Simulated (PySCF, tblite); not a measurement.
# C4H8O2: Lewis adducts

What do calculations give for the Lewis adducts of C4H8O2 (`CC(C)C(=O)O`)?

Programs: tblite 0.8.0 and PySCF 2.14.0, with routines of our own; each step states its level. All values are computed. Atoms count from 0.

## Step 1: The system as given

14 atoms, charge 0, multiplicity 1; geometry from: start built from the parent or by distance geometry.

## Step 2: Geometry optimisation with GFN2-xTB

What the job is given:

```
{"job": {"kind": "relax", "xc": "GFN2-xTB", "basis": "xTB"}, "charge": 0, "multiplicity": 1}
C     -0.449800     1.448900     0.252900
C     -0.239200     0.137400    -0.481800
C     -0.979700    -1.007800     0.220800
C      1.244100    -0.186100    -0.514100
O      2.128600     0.294900     0.191200
O      1.525500    -1.163000    -1.402600
H     -1.527000     1.729500     0.227200
H     -0.135600     1.416200     1.310400
H      0.105500     2.256500    -0.223000
H     -0.578500     0.238700    -1.490000
H     -0.868400    -1.949300    -0.326000
H     -2.078000    -0.787700     0.245600
H     -0.663300    -1.152800     1.262600
H      2.514300    -1.276200    -1.322400
```

The run is started by

```
$ OMP_NUM_THREADS=1 python redox_run.py task.json out
```

One launch serves the whole session: the jobs run in the order shown.

Log:

```text
step      E/eV     max force
  0    -565.56341    2.201
  1    -565.64991    2.224
  2    -565.67798    0.745
  3    -565.68765    0.285
  4    -565.69374    0.246
  5    -565.69936    0.287
  6    -565.70238    0.207
  7    -565.70488    0.146
  8    -565.70639    0.131
  9    -565.70726    0.082
 10    -565.70776    0.058
 11    -565.70811    0.056
 12    -565.70835    0.047
 13    -565.70855    0.033
 14    -565.70876    0.033
 15    -565.70899    0.042
 16    -565.70922    0.043
 17    -565.70942    0.037
 18    -565.70961    0.037
 19    -565.70981    0.042
 20    -565.71003    0.047
 21    -565.71025    0.038
 22    -565.71046    0.033
 23    -565.71061    0.033
 24    -565.71072    0.033
 25    -565.71079    0.024
 26    -565.71084    0.015
 27    -565.71088    0.014
 28    -565.71090    0.013
 29    -565.71092    0.014
 30    -565.71095    0.014
 31    -565.71099    0.018
 32    -565.71103    0.022
 33    -565.71109    0.026
 34    -565.71115    0.027
 35    -565.71123    0.026
 36    -565.71133    0.030
 37    -565.71145    0.032
 38    -565.71157    0.036
 39    -565.71169    0.041
 40    -565.71180    0.036
 41    -565.71189    0.023
 42    -565.71197    0.025
 43    -565.71205    0.026
 44    -565.71216    0.034
 45    -565.71227    0.031
 46    -565.71237    0.030
 47    -565.71244    0.028
 48    -565.71252    0.025
 49    -565.71261    0.032
 50    -565.71271    0.047
 51    -565.71280    0.033
 52    -565.71288    0.021
 53    -565.71294    0.022
 54    -565.71298    0.025
 55    -565.71304    0.023
 56    -565.71309    0.018
 57    -565.71312    0.017
 58    -565.71314    0.011
 59    -565.71315    0.010
 60    -565.71317    0.011
 61    -565.71318    0.013
 62    -565.71319    0.011
 63    -565.71321    0.010
 64    -565.71323    0.013
 65    -565.71327    0.031
 66    -565.71335    0.046
 67    -565.71346    0.056
 68    -565.71357    0.032
 69    -565.71365    0.051
 70    -565.71373    0.040
 71    -565.71383    0.041
 72    -565.71404    0.051
 73    -565.71413    0.031
 74    -565.71419    0.015
 75    -565.71422    0.017
 76    -565.71425    0.020
 77    -565.71429    0.024
 78    -565.71433    0.021
 79    -565.71437    0.021
 80    -565.71441    0.022
 81    -565.71444    0.032
 82    -565.71449    0.019
 83    -565.71453    0.020
 84    -565.71456    0.010
```

The steps of the relaxation: (not every step is listed)

```csv
step,energy from step 0 (eV),largest force (eV/Å)
0,0.0000,2.2008
1,-0.0865,2.2240
2,-0.1146,0.7452
3,-0.1242,0.2848
4,-0.1303,0.2457
5,-0.1359,0.2867
6,-0.1390,0.2066
7,-0.1415,0.1456
8,-0.1430,0.1313
15,-0.1456,0.0421
22,-0.1471,0.0328
29,-0.1475,0.0136
36,-0.1479,0.0300
43,-0.1486,0.0256
50,-0.1493,0.0474
57,-0.1497,0.0166
64,-0.1498,0.0132
71,-0.1504,0.0405
78,-0.1509,0.0207
79,-0.1510,0.0208
80,-0.1510,0.0217
81,-0.1510,0.0315
82,-0.1511,0.0192
83,-0.1511,0.0204
84,-0.1512,0.0098
```

Distances of close pairs at the start and the end, largest changes first:

```
  bond  before (Å)  after (Å)  change (Å)
C2–H11       1.120      1.087      -0.033
 C3–O4       1.229      1.201      -0.029
O5–H13       0.998      0.971      -0.028
 C0–H6       1.113      1.087      -0.027
 C1–H9       1.069      1.093      +0.025
 C0–H7       1.104      1.087      -0.017
C2–H12       1.098      1.088      -0.011
 C3–O5       1.350      1.341      -0.009
```

The end geometry stands in the next job.

## Step 3: Infrared spectrum with GFN2-xTB

What the job is given:

```
{"job": {"kind": "ir", "xc": "GFN2-xTB", "basis": "xTB"}, "charge": 0, "multiplicity": 1}
C     -0.457909     1.471092     0.213097
C     -0.234153     0.123583    -0.465172
C     -1.002665    -0.991284     0.253247
C      1.233030    -0.247058    -0.434208
O      2.004462    -0.000419     0.452040
O      1.592215    -0.938935    -1.525277
H     -1.520649     1.692218     0.267642
H     -0.048479     1.447753     1.219651
H      0.036140     2.266900    -0.338916
H     -0.550823     0.159098    -1.511008
H     -0.845777    -1.945741    -0.243705
H     -2.066435    -0.766964     0.250648
H     -0.666404    -1.073430     1.284291
H      2.526092    -1.197759    -1.471641
```

Log:

```text
mode    cm-1     km/mol
  1      22.8      2.21
  2     176.7      0.11
  3     209.0      0.42
  4     211.4      1.06
  5     271.5      2.24
  6     327.4      3.00
  7     478.0     12.98
  8     603.2     38.15
  9     620.2     91.04
 10     728.3    112.98
 11     809.6     19.06
 12     948.7      8.43
 13     951.6      4.10
 14     988.5      2.32
 15    1090.5     84.26
 16    1123.5    194.23
 17    1143.1     73.34
 18    1179.3      2.90
 19    1204.8     49.59
 20    1289.1      9.70
 21    1325.7     43.78
 22    1399.2      3.07
 23    1413.3      3.91
 24    1484.7      2.52
 25    1489.5      0.80
 26    1495.0      6.55
 27    1500.9      7.80
 28    1797.3    435.66
 29    2962.6     24.21
 30    3036.5     12.82
 31    3039.2     25.91
 32    3042.1     10.57
 33    3044.2     43.96
 34    3045.3     37.85
 35    3053.4     21.36
 36    3440.6     24.04
ZPE 304.730  H(298)-E 326.305  G(298)-E 223.498 kJ/mol  S 344.82 J/(mol K)
```

Which atoms move in the most intense modes:

| cm⁻¹ | km/mol | atoms |
| --- | --- | --- |
| 620 | 91.0 | H13 61 %, C3 10 % |
| 728 | 113.0 | C3 63 %, H13 14 % |
| 1090 | 84.3 | H9 33 %, C1 11 %, H13 11 % |
| 1124 | 194.2 | O5 23 %, C1 16 %, C3 15 % |
| 1143 | 73.3 | C1 26 %, H9 14 % |
| 1205 | 49.6 | H13 41 %, C3 30 %, H9 14 % |
| 1797 | 435.7 | C3 63 %, O4 35 % |
| 3044 | 44.0 | H12 31 %, H6 30 %, H11 19 %, H8 12 % |

## Step 4: Relaxing the molecule at PBE0-D3(BJ)/ma-def2-SVP

Settings changed since step 3:

```diff
@@ -1,2 +1,2 @@
-{"job": {"kind": "ir", "xc": "GFN2-xTB", "basis": "xTB"}, "charge": 0, "multiplicity": 1}
+{"job": {"xc": "PBE0", "basis": "ma-def2-SVP", "d3": "d3bj", "grid": 1, "kind": "geom"}, "charge": 0, "multiplicity": 1}
 C     -0.457909     1.471092     0.213097
```

Log:

```text
step   0  E = -307.16184706  max force = 0.011143
step   1  E = -307.16317945  max force = 0.002214
step   2  E = -307.16328689  max force = 0.000849
step   3  E = -307.16332662  max force = 0.000295
step   4  E = -307.16333726  max force = 0.000336
optimisation converged
```

Run time: 37 s. Hardware: 1 thread of Arm Neoverse V1, shared host.

Relaxation path:

```csv
step,energy from step 0 (eV),largest force component (eV/Å)
0,0.0000,0.5730
1,-0.0363,0.1138
2,-0.0392,0.0437
3,-0.0403,0.0152
4,-0.0406,0.0173
```

Distances of close pairs at the start and the end, largest changes first:

```
  bond  before (Å)  after (Å)  change (Å)
C2–H12       1.088      1.101      +0.013
 C0–H6       1.087      1.100      +0.013
 C0–H7       1.087      1.100      +0.013
C2–H11       1.087      1.100      +0.013
 C0–H8       1.087      1.099      +0.012
C2–H10       1.087      1.099      +0.012
 C1–H9       1.093      1.103      +0.009
 C0–C1       1.525      1.521      -0.005
```

The next job starts from the end point, and lists it.

| at the end point | value |
| --- | --- |
| point group (found at 0.08 Å tolerance) | C1 |
| rotational constants (GHz, main isotopes) | 4.986, 3.016, 2.287 |
| dipole moment (D) | 1.73 |

## Step 5: Harmonic vibrations (C4H8O2): PBE0-D3(BJ)/ma-def2-SVP

What the job is given:

```
{"job": {"xc": "PBE0", "basis": "ma-def2-SVP", "d3": "d3bj", "grid": 2, "kind": "hessian"}, "charge": 0, "multiplicity": 1}
C     -0.456218     1.466981     0.262411
C     -0.229902     0.140356    -0.445245
C     -0.983988    -1.011494     0.227931
C      1.241233    -0.202529    -0.496983
O      2.086088     0.209308     0.256226
O      1.525204    -1.071263    -1.481713
H     -1.529801     1.704479     0.289458
H     -0.082709     1.425745     1.295896
H      0.065626     2.290786    -0.245204
H     -0.574292     0.206764    -1.490788
H     -0.826447    -1.962676    -0.300257
H     -2.063518    -0.800838     0.237648
H     -0.654835    -1.134366     1.271459
H      2.472723    -1.266482    -1.426365
```

Log:

```text
coarse grid: 11480 points
cycle   1  E = -306.9566983758  dE =  7.286e-01  |g| = 8.687e-01  |ddm| = 4.609e+00
cycle   2  E = -306.6556601817  dE =  3.010e-01  |g| = 1.534e+00  |ddm| = 2.839e+00
cycle   3  E = -307.0937389376  dE = -4.381e-01  |g| = 2.680e-01  |ddm| = 2.062e+00
cycle   4  E = -307.1074930524  dE = -1.375e-02  |g| = 6.553e-02  |ddm| = 3.965e-01
cycle   5  E = -307.1081855865  dE = -6.925e-04  |g| = 2.079e-02  |ddm| = 7.774e-02
cycle   6  E = -307.1082847566  dE = -9.917e-05  |g| = 4.211e-03  |ddm| = 3.247e-02
cycle   7  E = -307.1082886435  dE = -3.887e-06  |g| = 9.753e-04  |ddm| = 7.905e-03
final grid: 110224 points
cycle   8  E = -307.1633603979  dE = -1.500e-05  |g| = 1.175e-02  |ddm| = 6.174e-02
cycle   9  E = -307.1633138246  dE =  4.657e-05  |g| = 1.940e-02  |ddm| = 3.072e-02
cycle  10  E = -307.1633881411  dE = -7.432e-05  |g| = 2.607e-03  |ddm| = 2.079e-02
cycle  11  E = -307.1633895124  dE = -1.371e-06  |g| = 3.063e-04  |ddm| = 3.061e-03
cycle  12  E = -307.1633895278  dE = -1.542e-08  |g| = 1.144e-04  |ddm| = 4.667e-04
cycle  13  E = -307.1633895306  dE = -2.813e-09  |g| = 1.730e-05  |ddm| = 1.738e-04
cycle  14  E = -307.1633895307  dE = -6.662e-11  |g| = 4.407e-06  |ddm| = 5.225e-05
converged SCF energy = -307.1633895307

mode    cm-1
  1      30.0
  2     209.6
  3     228.9
  4     237.5
  5     296.5
  6     345.7
  7     500.5
  8     613.5
  9     630.9
 10     779.1
 11     801.3
 12     931.2
 13     937.0
 14     973.8
 15    1105.9
 16    1146.1
 17    1179.1
 18    1204.9
 19    1287.5
 20    1325.3
 21    1378.0
 22    1402.0
 23    1423.0
 24    1458.5
 25    1461.6
 26    1473.7
 27    1491.1
 28    1871.4
 29    3060.5
 30    3067.6
 31    3081.9
 32    3157.5
 33    3165.0
 34    3169.0
 35    3170.5
 36    3810.4
ZPE 313.458  H(298)-E 334.402  G(298)-E 233.243 kJ/mol  S 339.29 J/(mol K)
```

Wall time 8.4 min (1 thread of Arm Neoverse V1, shared host); peak memory 2.1 GiB.

Zero-point energy 313.46 kJ/mol (xTB gave 304.73).

## Step 6: Single point (C4H8O2): wB97X-D3(BJ)/ma-def2-TZVP

Geometry: PBE0-D3(BJ)/ma-def2-SVP.

Settings changed since step 5:

```diff
@@ -1,2 +1,2 @@
-{"job": {"xc": "PBE0", "basis": "ma-def2-SVP", "d3": "d3bj", "grid": 2, "kind": "hessian"}, "charge": 0, "multiplicity": 1}
+{"job": {"kind": "sp", "xc": "wB97X", "basis": "ma-def2-TZVP", "d3": "d3bj", "grid": 2}, "charge": 0, "multiplicity": 1}
 C     -0.456218     1.466981     0.262411
```

Log:

```text
coarse grid: 11480 points
cycle   1  E = -307.7905874581  dE =  9.845e-01  |g| = 9.389e-01  |ddm| = 2.667e+00
cycle   2  E = -307.7230921895  dE =  6.750e-02  |g| = 1.200e+00  |ddm| = 1.403e+00
cycle   3  E = -307.9575581120  dE = -2.345e-01  |g| = 1.221e-01  |ddm| = 7.480e-01
cycle   4  E = -307.9596349575  dE = -2.077e-03  |g| = 6.305e-02  |ddm| = 1.274e-01
cycle   5  E = -307.9603162118  dE = -6.813e-04  |g| = 9.780e-03  |ddm| = 5.317e-02
cycle   6  E = -307.9603429659  dE = -2.675e-05  |g| = 3.152e-03  |ddm| = 1.650e-02
cycle   7  E = -307.9603465678  dE = -3.602e-06  |g| = 1.132e-03  |ddm| = 6.082e-03
final grid: 110224 points
cycle   8  E = -307.9523477762  dE = -5.439e-05  |g| = 5.651e-03  |ddm| = 5.394e-02
cycle   9  E = -307.9523473658  dE =  4.104e-07  |g| = 6.067e-03  |ddm| = 7.900e-03
cycle  10  E = -307.9523534057  dE = -6.040e-06  |g| = 6.889e-04  |ddm| = 3.697e-03
cycle  11  E = -307.9523534764  dE = -7.070e-08  |g| = 3.960e-04  |ddm| = 9.048e-04
cycle  12  E = -307.9523535055  dE = -2.908e-08  |g| = 8.133e-05  |ddm| = 4.232e-04
cycle  13  E = -307.9523535072  dE = -1.700e-09  |g| = 2.770e-05  |ddm| = 1.085e-04
converged SCF energy = -307.9523535072
```

It took 21 s on 1 thread of Arm Neoverse V1, shared host.

Orbitals, density, ELF and potential are computed afterwards from the orbital file.

Frontier orbitals at wB97X/ma-def2-TZVP, with the share of their density that lies nearest to each atom:

```csv
orbital,energy (eV),lies on
HOMO,-10.56,O4 66 %; O5 10 %; C1 8 %
LUMO,1.03,H13 19 %; 5 H atoms about 10 % each; H8 8 %
```

ELF in a plane through or near 8 of the atoms.

Values, 10 rows by 14 columns:
```
0.00 0.00 0.00 0.00 0.00 0.00 0.00 0.00 0.00 0.00 0.00 0.00 0.00 0.00
0.00 0.00 0.00 0.00 0.00 0.01 0.07 0.01 0.01 0.00 0.00 0.00 0.00 0.00
0.00 0.00 0.00 0.00 0.00 0.83 0.99 0.45 0.69 0.89 0.02 0.00 0.00 0.00
0.00 0.00 0.00 0.03 0.04 0.33 0.99 0.62 1.00 0.99 0.18 0.00 0.00 0.00
0.00 0.00 0.01 0.34 0.86 0.14 0.25 0.93 0.31 0.03 0.04 0.00 0.00 0.00
0.00 0.00 0.42 0.98 0.56 0.50 0.94 0.18 0.77 0.94 0.99 0.40 0.00 0.00
0.00 0.00 0.15 0.52 0.14 0.49 0.46 0.32 0.24 0.65 0.86 0.15 0.00 0.00
0.00 0.00 0.00 0.00 0.03 0.18 0.05 0.48 1.00 0.84 0.03 0.00 0.00 0.00
0.00 0.00 0.00 0.00 0.00 0.00 0.00 0.03 0.61 0.21 0.00 0.00 0.00 0.00
0.00 0.00 0.00 0.00 0.00 0.00 0.00 0.00 0.00 0.00 0.00 0.00 0.00 0.00
```
The map spans 11.3 Å across and 9.4 Å up, centred on the molecule. Atoms in the plane (x, y in Å): C0 (1.3, -0.9), C1 (0.1, 0.0), O5 (-2.2, 0.0), H6 (2.2, -0.5), H8 (1.1, -1.9), H10 (-0.5, 2.1), H11 (1.3, 1.8), H13 (-3.0, -0.4).

log10 of the density (e/Å³) in the same plane.

Ten even steps from '0' (-4.0) to '9' (0.7):
```
0000000000000000000000000000
0000000000001110000000000000
0000000001223332222100000000
0000000012344444443210000000
0000000013456666555321000000
0000001224568887886531000000
0000123344568888997532000000
0001234566567888876432100000
0002346787667888765443200000
0013457999878898766654310000
0013468999988999888875321000
0013467888888888999875421000
0002356667777778998765320000
0001233455666568887653210000
0000012344554457876542100000
0000001123333345555421000000
0000000011222233443210000000
0000000000000112222100000000
0000000000000000000000000000
0000000000000000000000000000
```
The map spans 11.3 Å across and 9.4 Å up, centred on the molecule. Atoms in the plane (x, y in Å): C0 (1.3, -0.9), C1 (0.1, 0.0), O5 (-2.2, 0.0), H6 (2.2, -0.5), H8 (1.1, -1.9), H10 (-0.5, 2.1), H11 (1.3, 1.8), H13 (-3.0, -0.4).

On the surface of density 0.002 e/bohr³ the electrostatic potential runs from -1.61 V near O4 to 2.33 V near H13.

## Step 7: Geometry optimisation with GFN2-xTB

This step treats C4H9O2−, `CC(C)[C@H]([O-])O`.

What the job is given:

```
{"job": {"kind": "relax", "xc": "GFN2-xTB", "basis": "xTB"}, "charge": -1, "multiplicity": 1}
C     -0.440000     1.460900     0.257100
C     -0.240600     0.149000    -0.468300
C     -0.966500    -1.019100     0.231100
C      1.238700    -0.187900    -0.517600
O      2.082900     0.205500     0.267600
O      1.514200    -1.073000    -1.490500
H     -1.529400     1.710300     0.278500
H     -0.071300     1.434800     1.300900
H      0.074600     2.283900    -0.246400
H     -0.583600     0.204100    -1.485500
H     -0.833400    -1.966600    -0.307100
H     -2.072000    -0.807600     0.237500
H     -0.666000    -1.132000     1.288100
H      2.480100    -1.268400    -1.435200
H      1.137300    -1.035200     0.199500
```

Log:

```text
step      E/eV     max force
  0    -579.98138   13.060
  1    -582.33636    5.669
  2    -583.02881    2.914
  3    -583.50053    1.335
  4    -583.60410    1.140
  5    -583.76385    0.786
  6    -583.79880    0.548
  7    -583.82945    0.530
  8    -583.85106    0.510
  9    -583.88459    0.583
 10    -583.90716    0.438
 11    -583.92465    0.243
 12    -583.93677    0.277
 13    -583.94829    0.379
 14    -583.96215    0.470
 15    -583.97514    0.367
 16    -583.98332    0.202
 17    -583.98834    0.147
 18    -583.99275    0.217
 19    -583.99702    0.213
 20    -584.00142    0.212
 21    -584.00601    0.263
 22    -584.01134    0.277
 23    -584.01758    0.297
 24    -584.02495    0.248
 25    -584.02791    0.739
 26    -584.03783    0.174
 27    -584.04255    0.173
 28    -584.04836    0.402
 29    -584.05185    0.147
 30    -584.05602    0.155
 31    -584.06202    0.605
 32    -584.06662    0.316
 33    -584.06967    0.184
 34    -584.07442    0.459
 35    -584.07789    0.163
 36    -584.08106    0.157
 37    -584.08458    0.131
 38    -584.08773    0.139
 39    -584.09085    0.182
 40    -584.09334    0.164
 41    -584.09549    0.183
 42    -584.09826    0.132
 43    -584.10194    0.268
 44    -584.10625    0.160
 45    -584.11004    0.326
 46    -584.11483    0.163
 47    -584.11968    0.134
 48    -584.12470    0.139
 49    -584.12843    0.165
 50    -584.12862    0.563
 51    -584.13275    0.129
 52    -584.13451    0.103
 53    -584.13678    0.098
 54    -584.13778    0.064
 55    -584.13870    0.077
 56    -584.13948    0.084
 57    -584.14031    0.122
 58    -584.14105    0.071
 59    -584.14178    0.066
 60    -584.14273    0.073
 61    -584.14424    0.098
 62    -584.14594    0.097
 63    -584.14734    0.081
 64    -584.14840    0.090
 65    -584.14949    0.086
 66    -584.15064    0.096
 67    -584.15148    0.076
 68    -584.15198    0.044
 69    -584.15235    0.043
 70    -584.15270    0.042
 71    -584.15304    0.041
 72    -584.15335    0.052
 73    -584.15367    0.062
 74    -584.15404    0.063
 75    -584.15449    0.059
 76    -584.15502    0.053
 77    -584.15562    0.057
 78    -584.15626    0.059
 79    -584.15674    0.077
 80    -584.15697    0.033
 81    -584.15709    0.087
 82    -584.15719    0.046
 83    -584.15729    0.024
 84    -584.15736    0.017
 85    -584.15740    0.017
 86    -584.15743    0.015
 87    -584.15747    0.014
 88    -584.15751    0.021
 89    -584.15755    0.020
 90    -584.15759    0.017
 91    -584.15766    0.022
 92    -584.15776    0.030
 93    -584.15793    0.043
 94    -584.15809    0.041
 95    -584.15821    0.031
 96    -584.15828    0.026
 97    -584.15835    0.031
 98    -584.15842    0.026
 99    -584.15846    0.018
100    -584.15849    0.022
101    -584.15850    0.023
102    -584.15852    0.021
103    -584.15855    0.017
104    -584.15858    0.012
105    -584.15860    0.012
106    -584.15862    0.008
```

Along the way: (not every step is listed)

```csv
step,energy from step 0 (eV),largest force (eV/Å)
0,0.0000,13.0595
1,-2.3550,5.6690
2,-3.0474,2.9136
3,-3.5192,1.3353
4,-3.6227,1.1399
5,-3.7825,0.7864
6,-3.8174,0.5481
7,-3.8481,0.5298
8,-3.8697,0.5102
17,-4.0070,0.1473
26,-4.0565,0.1739
35,-4.0965,0.1634
44,-4.1249,0.1603
53,-4.1554,0.0977
62,-4.1646,0.0974
71,-4.1717,0.0410
80,-4.1756,0.0329
89,-4.1762,0.0196
98,-4.1770,0.0257
101,-4.1771,0.0228
102,-4.1771,0.0214
103,-4.1772,0.0167
104,-4.1772,0.0124
105,-4.1772,0.0115
106,-4.1772,0.0083
```

Distances of close pairs at the start and the end, largest changes first:

```
  bond  before (Å)  after (Å)  change (Å)
 C3–O5       1.344      1.501      +0.157
 C1–C3       1.518      1.584      +0.066
 C3–O4       1.218      1.279      +0.061
C2–H11       1.126      1.094      -0.031
C3–H14       1.115      1.144      +0.030
 C0–H6       1.118      1.094      -0.024
O5–H13       0.987      0.963      -0.024
 C1–H9       1.075      1.097      +0.022
```

The final coordinates are the input of the step that follows.

## Step 8: Infrared spectrum with GFN2-xTB

What the job is given:

```
{"job": {"kind": "ir", "xc": "GFN2-xTB", "basis": "xTB"}, "charge": -1, "multiplicity": 1}
C     -0.424468     1.389806     0.404752
C     -0.187733     0.108076    -0.381133
C     -1.091886    -1.019499     0.093878
C      1.345985    -0.271226    -0.271057
O      2.160756     0.650022    -0.622086
O      1.490793    -1.514615    -1.099642
H     -1.409719     1.819203     0.203153
H     -0.341692     1.195870     1.474401
H      0.350001     2.101645     0.126534
H     -0.380999     0.303156    -1.443193
H     -0.857793    -1.929610    -0.453396
H     -2.147732    -0.773161    -0.054167
H     -0.928283    -1.207312     1.155287
H      2.064712    -1.210297    -1.811119
H      1.483141    -0.683453     0.787408
```

Log:

```text
mode    cm-1     km/mol
  1      81.1      2.23
  2     185.1      1.61
  3     197.0      8.43
  4     212.4      0.61
  5     230.1     87.63
  6     302.3      8.89
  7     381.2      9.82
  8     435.7     10.51
  9     459.9      8.33
 10     557.2      3.34
 11     780.1    302.02
 12     828.4    136.04
 13     933.9     13.06
 14     936.0      6.08
 15     981.0      1.48
 16    1084.0     21.99
 17    1110.4     23.82
 18    1153.5      3.98
 19    1173.5     12.68
 20    1261.1     39.76
 21    1288.1     64.16
 22    1323.0     19.60
 23    1332.1    110.09
 24    1375.4     68.83
 25    1391.1     39.81
 26    1407.0    310.20
 27    1495.9      3.65
 28    1504.0      1.59
 29    1508.5      4.28
 30    1517.2      2.05
 31    2302.2    482.36
 32    2907.1     83.50
 33    2926.1     51.35
 34    2938.4    246.64
 35    2989.1      1.45
 36    2996.2    157.26
 37    3023.7     20.13
 38    3032.5     36.49
 39    3561.1      6.47
ZPE 323.606  H(298)-E 346.403  G(298)-E 242.102 kJ/mol  S 349.83 J/(mol K)
```

The strongest bands and the atoms that carry them (share of the mass-weighted mode):

```
cm⁻¹  km/mol                                atoms
 230    87.6                             H13 77 %
 780   302.0                     C3 64 %, O5 22 %
 828   136.0           C3 45 %, C1 13 %, H11 10 %
1332   110.1  H14 26 %, H9 22 %, O4 16 %, C1 14 %
1407   310.2                    C3 32 %, H14 21 %
2302   482.4                             H14 95 %
2938   246.6                    H6 76 %, H11 13 %
2996   157.3                    H12 47 %, H7 45 %
```

(Part 1 of 3 ends here.)
